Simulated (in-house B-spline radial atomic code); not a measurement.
# Og⁴¹⁺: excited configurations in jj coupling

How much energy does it take to promote electrons of Og⁴¹⁺ to other shells? Each configuration is solved by itself and compared with the reference.

The numbers are computed with in-house B-spline radial atomic code version 1 (Dirac-Hartree-Fock, average of configuration, Fermi nucleus, basis-set limit), except any that are marked as measured or tabulated.

## 1. The atom as given

| Quantity | Value |
| --- | --- |
| element | oganesson (Z = 118) |
| charge | +41 |
| electrons | 77 |
| configuration | 1s2 2s2 2p6 3s2 3p6 3d10 4s2 4p6 4d10 4f14 5s2 5p6 5d-4 5d+5 |
| Hamiltonian | Dirac-Coulomb |
| nucleus | Fermi, rms radius 6.135 fm |

In configurations, a minus sign after the shell means j = l − 1/2 and a plus sign j = l + 1/2; the count of electrons follows.

The configuration is taken from the isoelectronic series, and need not be the lowest at this charge.

Settings, as recorded:

```ini
Z = 118
electrons = 77.0
configuration = 1s2 2s2 2p6 3s2 3p6 3d10 4s2 4p6 4d10 4f14 5s2 5p6 5d-4 5d+5
hamiltonian = dirac
method = hf
spin_polarised = False
nucleus = fermi
rms_radius = 6.1351936736526005
mass_number = 295
atomic_mass = 295.216178
speed_of_light = 137.035999084
```

This reference run was done before. Its total energy is -53984.811161 hartree, and its levels are (the highest eight at most):

```
orbital  occupation  energy (eV)  <r> (bohr)
  4d5/2           6     -3235.41      0.2481
  4f5/2           6     -2684.07      0.2263
  4f7/2           8     -2634.37      0.2314
  5s1/2           2     -2335.75      0.3964
  5p1/2           2     -2205.61      0.3981
  5p3/2           4     -1847.99      0.4670
  5d3/2           4     -1645.82      0.4757
  5d5/2           5     -1592.15      0.4928
```

## 2. 1s2 2s2 2p6 3s2 3p6 3d10 4s2 4p6 4d10 4f14 5s2 5p-2 5p+3 5d-4 5d+5 5f+1

Changes to the settings of step 1:

```diff
@@ -2,3 +2,3 @@
 electrons = 77.0
-configuration = 1s2 2s2 2p6 3s2 3p6 3d10 4s2 4p6 4d10 4f14 5s2 5p6 5d-4 5d+5
+configuration = 1s2 2s2 2p6 3s2 3p6 3d10 4s2 4p6 4d10 4f14 5s2 5p-2 5p+3 5d-4 5d+5 5f+1
 hamiltonian = dirac
```

The program writes no log. Results of the run, from its result record (rounded, main fields):

```text
{
  "status": "converged",
  "scf [iteration, energy, orbital gradient]": [
    [1, -53709.7519211, 10.4],
    [2, -53940.0920981, 2.87],
    [3, -53963.1382234, 1.01],
    [4, -53965.924714, 0.347],
    [5, -53966.2536145, 0.109],
    [6, -53966.2931163, 0.00257],
    [7, -53966.293126, 0.000111],
    [8, -53966.2931261, 5.19e-06],
    [9, -53966.2931261, 6.47e-08]
  ],
  "energy [hartree]": {"total": -53966.2931261, "kinetic": 82754.0800683, "nuclear": -150664.95101, "coulomb": 14632.2882411, "exact_exchange": -687.710425608},
  "breit [hartree]": {"gaunt": 109.243, "retardation": -10.75694, "frequency_dependence": -3.183094},
  "qed [hartree]": {"uehling": -46.81057, "wichmann_kroll": 3.023472},
  "recoil [hartree]": 0.04400724,
  "orbitals [hartree, bohr; first row names the columns]": [
    ["name", "occ", "eps", "<r>"],
    ["1s1/2", 2.0, -8236.8393, 0.0088237],
    ["2s1/2", 2.0, -1770.1312, 0.036119],
    ["2p1/2", 2.0, -1733.1332, 0.027432],
    ["2p3/2", 4.0, -1189.8583, 0.041964],
    ["3s1/2", 2.0, -522.04597, 0.096683],
    ["3p1/2", 2.0, -502.66127, 0.088717],
    ["3p3/2", 4.0, -368.95137, 0.11446],
    ["3d3/2", 4.0, -337.4601, 0.09734],
    ["3d5/2", 6.0, -316.42579, 0.10409],
    ["4s1/2", 2.0, -190.22415, 0.20696],
    ["4p1/2", 2.0, -180.37004, 0.20168],
    ["4p3/2", 4.0, -140.69613, 0.24641],
    ["4d3/2", 4.0, -125.11531, 0.23651],
    ["4d5/2", 6.0, -119.0127, 0.24808],
    ["4f5/2", 6.0, -98.747085, 0.22628],
    ["4f7/2", 8.0, -96.943963, 0.23139],
    ["5s1/2", 2.0, -85.793965, 0.39593],
    ["5p1/2", 2.0, -81.097416, 0.39777],
    ["5p3/2", 3.0, -67.994665, 0.46656],
    ["5d3/2", 4.0, -60.516034, 0.47539],
    ["5d5/2", 5.0, -58.539725, 0.49267],
    ["5f7/2", 1.0, -49.385426, 0.51028]
  ],
  "sum_r [bohr^k]": {"-1": 1278.393, "1": 17.46375, "2": 6.343435},
  "energy_minus_base [hartree]": 18.5180351
}
```

Wall time 1.1 s (1 thread, shared host).

energy_minus_base is the energy less that of the reference run.

## 3. 1s2 2s2 2p6 3s2 3p6 3d10 4s2 4p6 4d-3 4d+6 4f14 5s2 5p6 5d-3 5d+6 8p+1

Settings, as recorded:

```ini
Z = 118
electrons = 77.0
configuration = 1s2 2s2 2p6 3s2 3p6 3d10 4s2 4p6 4d-3 4d+6 4f14 5s2 5p6 5d-3 5d+6 8p+1
hamiltonian = dirac
method = hf
spin_polarised = False
nucleus = fermi
rms_radius = 6.1351936736526005
mass_number = 295
atomic_mass = 295.216178
speed_of_light = 137.035999084
```

Result record:

```text
{
  "status": "converged",
  "scf [iteration, energy, orbital gradient]": [
    [1, -53609.7818828, 9850.0],
    [2, -53491.6073104, 16.0],
    [3, -53508.0549201, 12.6],
    [4, -53510.2590108, 12.9],
    [5, -53855.4608729, 35.2],
    [6, -53863.6832447, 7.88],
    [7, -53869.7712981, 6.04],
    [8, -53877.7715148, 1.5],
    [9, -53877.8425108, 0.903],
    [10, -53877.8602164, 0.333],
    [11, -53877.8612352, 0.071],
    [12, -53877.8612979, 0.0459],
    [13, -53877.8613304, 0.00383],
    [14, -53877.8613305, 0.00122],
    [15, -53877.8613305, 0.000483],
    [16, -53877.8613305, 1.21e-06],
    [17, -53877.8613305, 1.83e-07]
  ],
  "energy [hartree]": {"total": -53877.8613305, "kinetic": 82662.7962518, "nuclear": -150306.364536, "coulomb": 14447.7989514, "exact_exchange": -682.091997708},
  "breit [hartree]": {"gaunt": 109.1003, "retardation": -10.75048, "frequency_dependence": -3.207182},
  "qed [hartree]": {"uehling": -46.81929, "wichmann_kroll": 3.024094},
  "recoil [hartree]": 0.04406066,
  "orbitals [hartree, bohr; first row names the columns]": [
    ["name", "occ", "eps", "<r>"],
    ["1s1/2", 2.0, -8239.9757, 0.0088238],
    ["2s1/2", 2.0, -1773.3549, 0.036118],
    ["2p1/2", 2.0, -1736.2704, 0.02743],
    ["2p3/2", 4.0, -1193.1235, 0.04196],
    ["3s1/2", 2.0, -525.0205, 0.09665],
    ["3p1/2", 2.0, -505.6168, 0.088693],
    ["3p3/2", 4.0, -371.86085, 0.11438],
    ["3d3/2", 4.0, -340.30439, 0.097424],
    ["3d5/2", 6.0, -319.38775, 0.10401],
    ["4s1/2", 2.0, -192.62052, 0.20652],
    ["4p1/2", 2.0, -182.51332, 0.20122],
    ["4p3/2", 4.0, -142.94772, 0.24535],
    ["4d3/2", 3.0, -119.42217, 0.21988],
    ["4d5/2", 6.0, -121.29671, 0.24667],
    ["4f5/2", 6.0, -100.93465, 0.22492],
    ["4f7/2", 8.0, -99.295643, 0.23007],
    ["5s1/2", 2.0, -87.50818, 0.39393],
    ["5p1/2", 2.0, -82.557245, 0.39521],
    ["5p3/2", 4.0, -69.417632, 0.4632],
    ["5d3/2", 3.0, -69.816918, 0.48651],
    ["5d5/2", 6.0, -59.881099, 0.488],
    ["8p3/2", 1.0, -19.579376, 1.5964]
  ],
  "sum_r [bohr^k]": {"-1": 1275.355, "1": 18.69618, "2": 8.992571},
  "energy_minus_base [hartree]": 106.949831
}
```

It took 1.8 s on 1 thread, shared host.

## 4. Run with 1s2 2s2 2p6 3s2 3p6 3d10 4s2 4p6 4d10 4f14 5s2 5p6 5d-4 5d+4 7d+1

Changes to the settings of step 3:

```diff
@@ -2,3 +2,3 @@
 electrons = 77.0
-configuration = 1s2 2s2 2p6 3s2 3p6 3d10 4s2 4p6 4d-3 4d+6 4f14 5s2 5p6 5d-3 5d+6 8p+1
+configuration = 1s2 2s2 2p6 3s2 3p6 3d10 4s2 4p6 4d10 4f14 5s2 5p6 5d-4 5d+4 7d+1
 hamiltonian = dirac
```

Result record:

```text
{
  "status": "converged",
  "scf [iteration, energy, orbital gradient]": [
    [1, -53689.9944492, 9.72],
    [2, -53926.4808482, 2.78],
    [3, -53947.9439947, 0.997],
    [4, -53950.5990753, 0.353],
    [5, -53950.9253394, 0.102],
    [6, -53950.9618913, 0.00269],
    [7, -53950.9618992, 0.000188],
    [8, -53950.9618993, 5.52e-06],
    [9, -53950.9618993, 7.22e-08]
  ],
  "energy [hartree]": {"total": -53950.9618993, "kinetic": 82746.38848, "nuclear": -150571.235776, "coulomb": 14561.5553601, "exact_exchange": -687.669963633},
  "breit [hartree]": {"gaunt": 109.3079, "retardation": -10.76726, "frequency_dependence": -3.199827},
  "qed [hartree]": {"uehling": -46.81137, "wichmann_kroll": 3.023584},
  "recoil [hartree]": 0.04403448,
  "orbitals [hartree, bohr; first row names the columns]": [
    ["name", "occ", "eps", "<r>"],
    ["1s1/2", 2.0, -8237.6709, 0.0088238],
    ["2s1/2", 2.0, -1771.1045, 0.03612],
    ["2p1/2", 2.0, -1734.062, 0.027433],
    ["2p3/2", 4.0, -1190.8539, 0.041965],
    ["3s1/2", 2.0, -523.10152, 0.096679],
    ["3p1/2", 2.0, -503.70873, 0.088716],
    ["3p3/2", 4.0, -369.99684, 0.11444],
    ["3d3/2", 4.0, -338.51687, 0.097335],
    ["3d5/2", 6.0, -317.44673, 0.10409],
    ["4s1/2", 2.0, -191.21355, 0.20688],
    ["4p1/2", 2.0, -181.34873, 0.20161],
    ["4p3/2", 4.0, -141.66044, 0.24601],
    ["4d3/2", 4.0, -126.06395, 0.23637],
    ["4d5/2", 6.0, -119.9307, 0.24792],
    ["4f5/2", 6.0, -99.711248, 0.22607],
    ["4f7/2", 8.0, -97.871725, 0.23119],
    ["5s1/2", 2.0, -86.709153, 0.39545],
    ["5p1/2", 2.0, -81.954035, 0.39715],
    ["5p3/2", 4.0, -68.630834, 0.46552],
    ["5d3/2", 4.0, -61.287909, 0.47373],
    ["5d5/2", 4.0, -59.288914, 0.49056],
    ["7d5/2", 1.0, -24.625886, 1.2232]
  ],
  "sum_r [bohr^k]": {"-1": 1277.599, "1": 18.12256, "2": 7.662349},
  "energy_minus_base [hartree]": 33.8492619
}
```

Run time: 1.1 s. Hardware: 1 thread, shared host.

## 5. Run with 1s2 2s2 2p6 3s2 3p6 3d10 4s2 4p6 4d-4 4d+5 4f14 5s2 5p6 5d-3 5d+6 7p-1

Changes to the settings of step 4:

```diff
@@ -2,3 +2,3 @@
 electrons = 77.0
-configuration = 1s2 2s2 2p6 3s2 3p6 3d10 4s2 4p6 4d10 4f14 5s2 5p6 5d-4 5d+4 7d+1
+configuration = 1s2 2s2 2p6 3s2 3p6 3d10 4s2 4p6 4d-4 4d+5 4f14 5s2 5p6 5d-3 5d+6 7p-1
 hamiltonian = dirac
```

Result record:

```text
{
  "status": "converged",
  "scf [iteration, energy, orbital gradient]": [
    [1, -53628.3964403, 10.1],
    [2, -53870.3314263, 3.16],
    [3, -53891.2026363, 1.05],
    [4, -53893.8245968, 0.359],
    [5, -53894.1564531, 0.116],
    [6, -53894.1915019, 0.00253],
    [7, -53894.1915102, 0.000139],
    [8, -53894.1915102, 6.15e-06],
    [9, -53894.1915102, 1.12e-07]
  ],
  "energy [hartree]": {"total": -53894.1915102, "kinetic": 82702.8465212, "nuclear": -150396.599637, "coulomb": 14482.1645357, "exact_exchange": -682.60293005},
  "breit [hartree]": {"gaunt": 109.2103, "retardation": -10.75282, "frequency_dependence": -3.198019},
  "qed [hartree]": {"uehling": -46.82479, "wichmann_kroll": 3.024533},
  "recoil [hartree]": 0.04400867,
  "orbitals [hartree, bohr; first row names the columns]": [
    ["name", "occ", "eps", "<r>"],
    ["1s1/2", 2.0, -8239.2539, 0.0088238],
    ["2s1/2", 2.0, -1772.7327, 0.036119],
    ["2p1/2", 2.0, -1735.7034, 0.027432],
    ["2p3/2", 4.0, -1192.4626, 0.041962],
    ["3s1/2", 2.0, -524.50804, 0.096658],
    ["3p1/2", 2.0, -505.15156, 0.088692],
    ["3p3/2", 4.0, -371.34716, 0.11439],
    ["3d3/2", 4.0, -339.91982, 0.097301],
    ["3d5/2", 6.0, -318.81342, 0.10413],
    ["4s1/2", 2.0, -192.19428, 0.20657],
    ["4p1/2", 2.0, -182.39369, 0.20131],
    ["4p3/2", 4.0, -142.39904, 0.24547],
    ["4d3/2", 4.0, -126.96494, 0.236],
    ["4d5/2", 5.0, -120.86239, 0.24781],
    ["4f5/2", 6.0, -100.6928, 0.2251],
    ["4f7/2", 8.0, -98.755407, 0.23017],
    ["5s1/2", 2.0, -87.158066, 0.39414],
    ["5p1/2", 2.0, -82.25966, 0.39516],
    ["5p3/2", 4.0, -69.074659, 0.4636],
    ["5d3/2", 3.0, -61.54983, 0.47098],
    ["5d5/2", 6.0, -59.527783, 0.48757],
    ["7p1/2", 1.0, -30.037922, 1.0388]
  ],
  "sum_r [bohr^k]": {"-1": 1276.119, "1": 18.13764, "2": 7.360643},
  "energy_minus_base [hartree]": 90.6196509
}
```

It took 1.1 s on 1 thread, shared host.

## 6. Configuration 1s2 2s2 2p6 3s2 3p6 3d10 4s2 4p6 4d10 4f14 5s2 5p6 5d-3 5d+5 5g+1

Changes to the settings of step 5:

```diff
@@ -2,3 +2,3 @@
 electrons = 77.0
-configuration = 1s2 2s2 2p6 3s2 3p6 3d10 4s2 4p6 4d-4 4d+5 4f14 5s2 5p6 5d-3 5d+6 7p-1
+configuration = 1s2 2s2 2p6 3s2 3p6 3d10 4s2 4p6 4d10 4f14 5s2 5p6 5d-3 5d+5 5g+1
 hamiltonian = dirac
```

Result record:

```text
{
  "status": "converged",
  "scf [iteration, energy, orbital gradient]": [
    [1, -53702.2089916, 10.0],
    [2, -53938.1922417, 2.91],
    [3, -53961.4618035, 1.0],
    [4, -53964.2500795, 0.347],
    [5, -53964.578646, 0.105],
    [6, -53964.6177908, 0.00263],
    [7, -53964.6178003, 0.00019],
    [8, -53964.6178003, 3.92e-06],
    [9, -53964.6178003, 3.21e-08]
  ],
  "energy [hartree]": {"total": -53964.6178003, "kinetic": 82754.2667108, "nuclear": -150658.458497, "coulomb": 14627.5134383, "exact_exchange": -687.93945277},
  "breit [hartree]": {"gaunt": 109.2607, "retardation": -10.76438, "frequency_dependence": -3.200522},
  "qed [hartree]": {"uehling": -46.81125, "wichmann_kroll": 3.023575},
  "recoil [hartree]": 0.04402476,
  "orbitals [hartree, bohr; first row names the columns]": [
    ["name", "occ", "eps", "<r>"],
    ["1s1/2", 2.0, -8236.9298, 0.0088238],
    ["2s1/2", 2.0, -1770.3267, 0.036119],
    ["2p1/2", 2.0, -1733.2778, 0.027432],
    ["2p3/2", 4.0, -1190.0806, 0.041964],
    ["3s1/2", 2.0, -522.23307, 0.096672],
    ["3p1/2", 2.0, -502.84023, 0.08871],
    ["3p3/2", 4.0, -369.11401, 0.11443],
    ["3d3/2", 4.0, -337.61917, 0.097333],
    ["3d5/2", 6.0, -316.58617, 0.10407],
    ["4s1/2", 2.0, -190.27166, 0.20688],
    ["4p1/2", 2.0, -180.37538, 0.20163],
    ["4p3/2", 4.0, -140.73393, 0.24605],
    ["4d3/2", 4.0, -125.07328, 0.23673],
    ["4d5/2", 6.0, -119.0347, 0.24799],
    ["4f5/2", 6.0, -98.751659, 0.22608],
    ["4f7/2", 8.0, -96.969575, 0.23135],
    ["5s1/2", 2.0, -85.852073, 0.39613],
    ["5p1/2", 2.0, -80.959277, 0.3976],
    ["5p3/2", 4.0, -67.942707, 0.46687],
    ["5d3/2", 3.0, -60.501495, 0.47517],
    ["5d5/2", 5.0, -58.577044, 0.49252],
    ["5g9/2", 1.0, -40.275663, 0.51534]
  ],
  "sum_r [bohr^k]": {"-1": 1278.338, "1": 17.45656, "2": 6.332448},
  "energy_minus_base [hartree]": 20.1933608
}
```

Wall time 1.2 s (1 thread, shared host).

## 7. Energies above the reference

| net move | configuration | energy above the reference (eV) | largest <r> (bohr) |
| --- | --- | --- | --- |
| 5p3/2 → 5f7/2 | 1s2 2s2 2p6 3s2 3p6 3d10 4s2 4p6 4d10 4f14 5s2 5p-2 5p+3 5d-4 5d+5 5f+1 | 503.90 | 0.510 |
| 5d3/2 → 5g9/2 | 1s2 2s2 2p6 3s2 3p6 3d10 4s2 4p6 4d10 4f14 5s2 5p6 5d-3 5d+5 5g+1 | 549.49 | 0.515 |
| 5d5/2 → 7d5/2 | 1s2 2s2 2p6 3s2 3p6 3d10 4s2 4p6 4d10 4f14 5s2 5p6 5d-4 5d+4 7d+1 | 921.09 | 1.22 |
| 4d5/2, 5d3/2 → 5d5/2, 7p1/2 | 1s2 2s2 2p6 3s2 3p6 3d10 4s2 4p6 4d-4 4d+5 4f14 5s2 5p6 5d-3 5d+6 7p-1 | 2465.89 | 1.04 |
| 4d3/2, 5d3/2 → 5d5/2, 8p3/2 | 1s2 2s2 2p6 3s2 3p6 3d10 4s2 4p6 4d-3 4d+6 4f14 5s2 5p6 5d-3 5d+6 8p+1 | 2910.25 | 1.60 |

**Reading.** At the bottom stands 5p3/2 → 5f7/2 (503.90 eV), at the top 4d3/2, 5d3/2 → 5d5/2, 8p3/2 (2910.25 eV). 2 of them lie more than 2 % above the ionisation threshold that Koopmans' theorem gives (1592.15 eV), where such states can decay by emitting an electron. Two partly filled shells share a symmetry and can mix in the average, which may lower the energy, for: 5d5/2 → 7d5/2; 4d3/2, 5d3/2 → 5d5/2, 8p3/2. These are averages over configurations, without correlation, not spectroscopic levels.
